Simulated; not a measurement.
# AlBrGeH4: active-space calculation in Python

Aim: an active-space calculation, for AlBrGeH4, run from a script.

Computed with an electronic-structure code, driven from Python. The levels of theory stand in the script.

## Step 1: The structure

Bond lengths: Ge1–Al2 2.375 Å, Al2–Br3 2.366 Å, Ge1–H4 1.496 Å, Ge1–H5 1.590 Å, Ge1–H6 1.593 Å, Al2–H7 1.616 Å. Angles: Ge1–Al2–Br3 117.3°, Ge1–Al2–H7 117.8°, Br3–Al2–H7 116.3°, Al2–Ge1–H4 110.6°, Al2–Ge1–H5 111.2°, Al2–Ge1–H6 111.3°, H4–Ge1–H5 107.5°, H4–Ge1–H6 109.7°, H5–Ge1–H6 106.3°.

The script holds or builds the structure itself.

## Step 2: Script

Input file cas_albrgeh4.py:

```python
"""Static correlation in AlBrGeH4: natural occupations of an active space."""

import dft as az

BASIS_SET = "def2-SVP"


def main() -> None:
    mol = (
        az.Crystal.molecule()
        .atom("Ge", (-0.8357, 0.5108, -0.3553))
        .atom("Al", (1.2552, -0.3889, 0.3216))
        .atom("Br", (1.6381, -2.6846, -0.1067))
        .atom("H", (-1.7862, -0.5848, -0.7237))
        .atom("H", (-0.6739, 1.4506, -1.628))
        .atom("H", (-1.4744, 1.4144, 0.7909))
        .atom("H", (1.9382, 0.2146, 1.6556))
    )

    setup = (
        mol.calculation()
        .basis(gaussian=BASIS_SET)
        .correlation(active_electrons=4, active_orbitals=5)
    )
    for method in [None, "sc_nevpt2"]:
        r = (setup if method is None else setup.correlation(method)).run().report
        space = r["configurations"]
        state = space["states"][0]
        print(method or "casscf", f"total {r['free_energy_ev'] / 27.211386246:.6f} Ha, active-space state {state['energy']['hartree']:.6f} Ha, mean field {r['reference_energy_ev'] / 27.211386246:.6f} Ha")
        print("  determinants", state["n_determinants"], " natural occupations", [round(n, 3) for n in space["natural_occupations"]])


if __name__ == "__main__":
    main()
```

## Step 3: The input behind the calls

The engine receives this input (first run):

```yaml
crystal:
  periodic: [false, false, false]
  atoms:
    - { symbol: Ge, position_ang: [-0.8357, 0.5108, -0.3553] }
    - { symbol: Al, position_ang: [1.2552, -0.3889, 0.3216] }
    - { symbol: Br, position_ang: [1.6381, -2.6846, -0.1067] }
    - { symbol: H, position_ang: [-1.7862, -0.5848, -0.7237] }
    - { symbol: H, position_ang: [-0.6739, 1.4506, -1.628] }
    - { symbol: H, position_ang: [-1.4744, 1.4144, 0.7909] }
    - { symbol: H, position_ang: [1.9382, 0.2146, 1.6556] }
basis:
  gaussian:
    orbitals: def2-SVP
correlation:
  active_space:
    window:
      electrons: 4
      orbitals: 5
```

## Step 4: Launch

Launch:

```sh
$ python cas_albrgeh4.py
```

Standard output:

```text
casscf total -4891.459782 Ha, active-space state -4891.459782 Ha, mean field -4891.424022 Ha
  determinants 100  natural occupations [1.976, 1.968, 0.028, 0.022, 0.006]
sc_nevpt2 total -4891.953007 Ha, active-space state -4891.459751 Ha, mean field -4891.424022 Ha
  determinants 100  natural occupations [1.976, 1.968, 0.028, 0.022, 0.006]
```

Run time: 61 s. Hardware: 1 thread of Arm Neoverse V2, shared host; peak memory 0.42 GiB.

## Step 5: What changed from run to run

The engine's inputs for the other runs:

Run 2, against run 1:

```diff
@@ -14,0 +15 @@
+  method: sc_nevpt2
```

## Step 6: The runs side by side

The 2 runs, in the order started:

```csv
run,method,energy (eV),SCF cycles,CPU time (s)
1,not set,-133103.4014,12,34
2,sc_nevpt2,-133116.8228,12,26
```

## Step 7: Outcome

```
           quantity                              value
natural occupations  1.976, 1.968, 0.028, 0.022, 0.006
      runs compared                                  2
```

What this shows: The natural occupations stay near whole numbers, so one determinant describes the state well. Both runs converged. The geometry is a force-field or estimated start, not a minimum of this method, and the basis set is short of its limit. The active space starts as a window about the frontier orbitals and is then optimised, not chosen by chemistry.
